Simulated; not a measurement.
# Cd started on a Zn site and Cd started on a Zn site in wurtzite ZnO, 96 atoms, charge 0

Aim: let the atoms about the defect relax, then find its formation energy and its levels in the gap by PBEsol, HSE06 and r²SCAN.

Program: an electronic-structure code, PAW, plane waves. These are calculated values, not measurements.

## 1. The system as built

96 atoms (46 Zn, 48 O, 2 Cd); a = 9.690 Å, b = 11.189 Å, c = 10.429 Å, α = 90.00°, β = 90.00°, γ = 90.00°. All atoms were shaken off their sites by about 0.02 Å along each axis; atoms next to an added one may be pushed further to make room. Defect site 1: (0.500, 0.417, 0.499). Defect site 2: (0.167, 0.917, 0.999).

The runs, in order: (2) PBEsol relaxation at the single k point (¼, ¼, ¼), on 1 × NVIDIA GB200 with 8 threads of Arm Neoverse-V2; (3) HSE06 single point at the single k point (¼, ¼, ¼), on 1 × NVIDIA GB200 with 8 threads of Arm Neoverse-V2; (4) r²SCAN single point at the single k point (¼, ¼, ¼), on 1 × NVIDIA GB200 with 8 threads of Arm Neoverse-V2.

## 2. Relaxation of the positions (PBEsol)

Input file in.yaml:

```yaml
crystal:
  lattice:
    - [9.689772, 0.000000, 0.000000]
    - [0.000000, 11.188785, 0.000000]
    - [0.000000, 0.000000, 10.429038]
  atoms:
    - { symbol: Zn, position: [0.168765, 0.087299, 0.247748] }
    - { symbol: Zn, position: [0.164549, 0.083350, 0.750563] }
    - { symbol: Zn, position: [0.003211, 0.332922, 0.249900] }
    - { symbol: Zn, position: [0.998127, 0.335791, 0.748771] }
    - { symbol: Zn, position: [0.501758, 0.085321, 0.247501] }
    - { symbol: Zn, position: [0.497451, 0.081339, 0.752301] }
    - { symbol: Zn, position: [0.332496, 0.334685, 0.248676] }
    - { symbol: Zn, position: [0.332834, 0.334157, 0.749872] }
    - { symbol: Zn, position: [0.166583, 0.579969, 0.248479] }
    - { symbol: Zn, position: [0.166267, 0.585846, 0.748201] }
    - { symbol: Zn, position: [0.999445, 0.833922, 0.249893] }
    - { symbol: Zn, position: [0.994204, 0.831056, 0.749072] }
    - { symbol: Zn, position: [0.830124, 0.080675, 0.250499] }
    - { symbol: Zn, position: [0.833791, 0.081301, 0.751761] }
    - { symbol: Zn, position: [0.662181, 0.335151, 0.250850] }
    - { symbol: Zn, position: [0.663778, 0.334269, 0.748666] }
    - { symbol: Zn, position: [0.497773, 0.582584, 0.248541] }
    - { symbol: Zn, position: [0.498541, 0.579951, 0.752355] }
    - { symbol: Zn, position: [0.332622, 0.832690, 0.249445] }
    - { symbol: Zn, position: [0.337091, 0.833983, 0.747022] }
    - { symbol: Zn, position: [0.831306, 0.581614, 0.252359] }
    - { symbol: Zn, position: [0.832621, 0.582444, 0.747565] }
    - { symbol: Zn, position: [0.666835, 0.832598, 0.252645] }
    - { symbol: Zn, position: [0.670219, 0.835387, 0.747370] }
    - { symbol: Zn, position: [0.999715, 0.166218, 0.498165] }
    - { symbol: Zn, position: [0.001332, 0.168561, 0.998813] }
    - { symbol: Zn, position: [0.332872, 0.168528, 0.500678] }
    - { symbol: Zn, position: [0.333147, 0.169305, 0.999628] }
    - { symbol: Zn, position: [0.164248, 0.415069, 0.500904] }
    - { symbol: Zn, position: [0.165505, 0.414899, 0.999532] }
    - { symbol: Zn, position: [0.000224, 0.667690, 0.498656] }
    - { symbol: Zn, position: [0.999505, 0.670449, 0.997984] }
    - { symbol: Zn, position: [0.664894, 0.166896, 0.499871] }
    - { symbol: Zn, position: [0.666470, 0.169287, 0.997666] }
    - { symbol: Zn, position: [0.498358, 0.416681, 0.001082] }
    - { symbol: Zn, position: [0.329690, 0.667059, 0.498025] }
    - { symbol: Zn, position: [0.333684, 0.664693, 0.999328] }
    - { symbol: Zn, position: [0.166751, 0.917281, 0.495660] }
    - { symbol: Zn, position: [0.837976, 0.415498, 0.497089] }
    - { symbol: Zn, position: [0.837197, 0.414001, 0.993866] }
    - { symbol: Zn, position: [0.666423, 0.665459, 0.498812] }
    - { symbol: Zn, position: [0.665049, 0.665648, 0.000811] }
    - { symbol: Zn, position: [0.500002, 0.918804, 0.497117] }
    - { symbol: Zn, position: [0.497322, 0.913347, 0.997752] }
    - { symbol: Zn, position: [0.834459, 0.915410, 0.501030] }
    - { symbol: Zn, position: [0.834664, 0.917755, 0.001578] }
    - { symbol: O, position: [0.002808, 0.164158, 0.187351] }
    - { symbol: O, position: [0.999484, 0.167221, 0.688268] }
    - { symbol: O, position: [0.334516, 0.167228, 0.184503] }
    - { symbol: O, position: [0.333940, 0.163463, 0.684150] }
    - { symbol: O, position: [0.165787, 0.413802, 0.187604] }
    - { symbol: O, position: [0.167243, 0.417649, 0.691019] }
    - { symbol: O, position: [0.002213, 0.665366, 0.191984] }
    - { symbol: O, position: [0.999392, 0.668246, 0.691932] }
    - { symbol: O, position: [0.666166, 0.168487, 0.187122] }
    - { symbol: O, position: [0.668098, 0.166402, 0.692161] }
    - { symbol: O, position: [0.498111, 0.413167, 0.191024] }
    - { symbol: O, position: [0.496290, 0.419989, 0.691596] }
    - { symbol: O, position: [0.332557, 0.663987, 0.189890] }
    - { symbol: O, position: [0.335325, 0.665922, 0.690011] }
    - { symbol: O, position: [0.168713, 0.916818, 0.188143] }
    - { symbol: O, position: [0.165851, 0.914730, 0.685295] }
    - { symbol: O, position: [0.837384, 0.418181, 0.185132] }
    - { symbol: O, position: [0.829745, 0.417779, 0.690059] }
    - { symbol: O, position: [0.664860, 0.668088, 0.187329] }
    - { symbol: O, position: [0.670743, 0.664649, 0.690078] }
    - { symbol: O, position: [0.498844, 0.914342, 0.187480] }
    - { symbol: O, position: [0.502951, 0.913841, 0.686978] }
    - { symbol: O, position: [0.829773, 0.916378, 0.189912] }
    - { symbol: O, position: [0.833965, 0.916912, 0.688804] }
    - { symbol: O, position: [0.167182, 0.082146, 0.433805] }
    - { symbol: O, position: [0.169791, 0.082741, 0.939461] }
    - { symbol: O, position: [0.998115, 0.332428, 0.437374] }
    - { symbol: O, position: [0.001263, 0.333259, 0.937053] }
    - { symbol: O, position: [0.500141, 0.082471, 0.435787] }
    - { symbol: O, position: [0.497062, 0.082564, 0.937500] }
    - { symbol: O, position: [0.336469, 0.331089, 0.437909] }
    - { symbol: O, position: [0.333346, 0.332657, 0.939420] }
    - { symbol: O, position: [0.166837, 0.583552, 0.439183] }
    - { symbol: O, position: [0.169017, 0.581603, 0.939931] }
    - { symbol: O, position: [0.002389, 0.832967, 0.441361] }
    - { symbol: O, position: [0.003106, 0.832789, 0.939979] }
    - { symbol: O, position: [0.829771, 0.085410, 0.441140] }
    - { symbol: O, position: [0.832429, 0.085013, 0.940498] }
    - { symbol: O, position: [0.665420, 0.334825, 0.439279] }
    - { symbol: O, position: [0.668672, 0.334129, 0.937355] }
    - { symbol: O, position: [0.502924, 0.581007, 0.440666] }
    - { symbol: O, position: [0.499878, 0.583419, 0.937327] }
    - { symbol: O, position: [0.331450, 0.833048, 0.433513] }
    - { symbol: O, position: [0.331837, 0.833915, 0.938620] }
    - { symbol: O, position: [0.836459, 0.581899, 0.437613] }
    - { symbol: O, position: [0.835095, 0.581562, 0.940624] }
    - { symbol: O, position: [0.664864, 0.835799, 0.439066] }
    - { symbol: O, position: [0.665102, 0.830961, 0.937774] }
    - { symbol: Cd, position: [0.499599, 0.414700, 0.500893] }
    - { symbol: Cd, position: [0.164939, 0.916177, 0.001155] }
  symmetry: { detect: false }
kpoints:
  mp_grid: { grid: [1, 1, 1], shift: [0.25, 0.25, 0.25] }
hamiltonian:
  xc: pbesol
scf:
  occupations: { method: fermi_dirac, width: 0.01 }
relax:
  f_tol: 0.03
  max_steps: 80
  escape_saddle: false
  adjacent_minimum: "off"
output:
  forces: true
  eigenvalues: true
  populations: true
```

Launch:

```sh
$ dft run in.yaml --threads 8 --pin off --max-ram 118750MiB --runs-dir r --events-out ev --progress --plain --backend cuda --devices 0, --max-vram 170GiB
```

After this run come: Single point with HSE06; r²SCAN on the same atoms.

Q: Predict the outcome of this session. Wanted: for each run, formation energy; host gap; top filled to lowest empty.

As calculated:

| level | time | formation energy (eV) | host gap (eV) | top filled to lowest empty (eV) |
| --- | --- | --- | --- | --- |
| PBEsol, relaxation | 4.4 s (GPU) | 2.28 | 0.69 | 1.70 |
| HSE06 | 37 s (GPU) | 2.84 | 2.55 | 3.41 |
| r²SCAN | 5.2 s (GPU) | 2.37 | 1.23 | 2.16 |

| quantity | value |
| --- | --- |
| relaxation | 4 recorded steps, 3.16 eV gained |
| largest shift | 0.22 Å (O87) |

**In words.** Relaxation gains 3.16 eV, with shifts up to 0.22 Å (O87). Part of this undoes the random shake of the start. The formation energy goes from 2.28 eV (PBEsol) to 2.84 eV (HSE06). The reservoirs are the elements' reference phases; where the defect changes the composition, the value depends on that choice. r²SCAN shows no level inside the gap that the count of atoms sharing it marks as tightly localised. Exact exchange costs time: HSE06 ran about 7.1 times as long as r²SCAN on the same kind of device. The host's edges were read at Γ, so band-like levels at this k point need not coincide with them. One k point and a cell of this size can leave errors of several tenths of an eV.
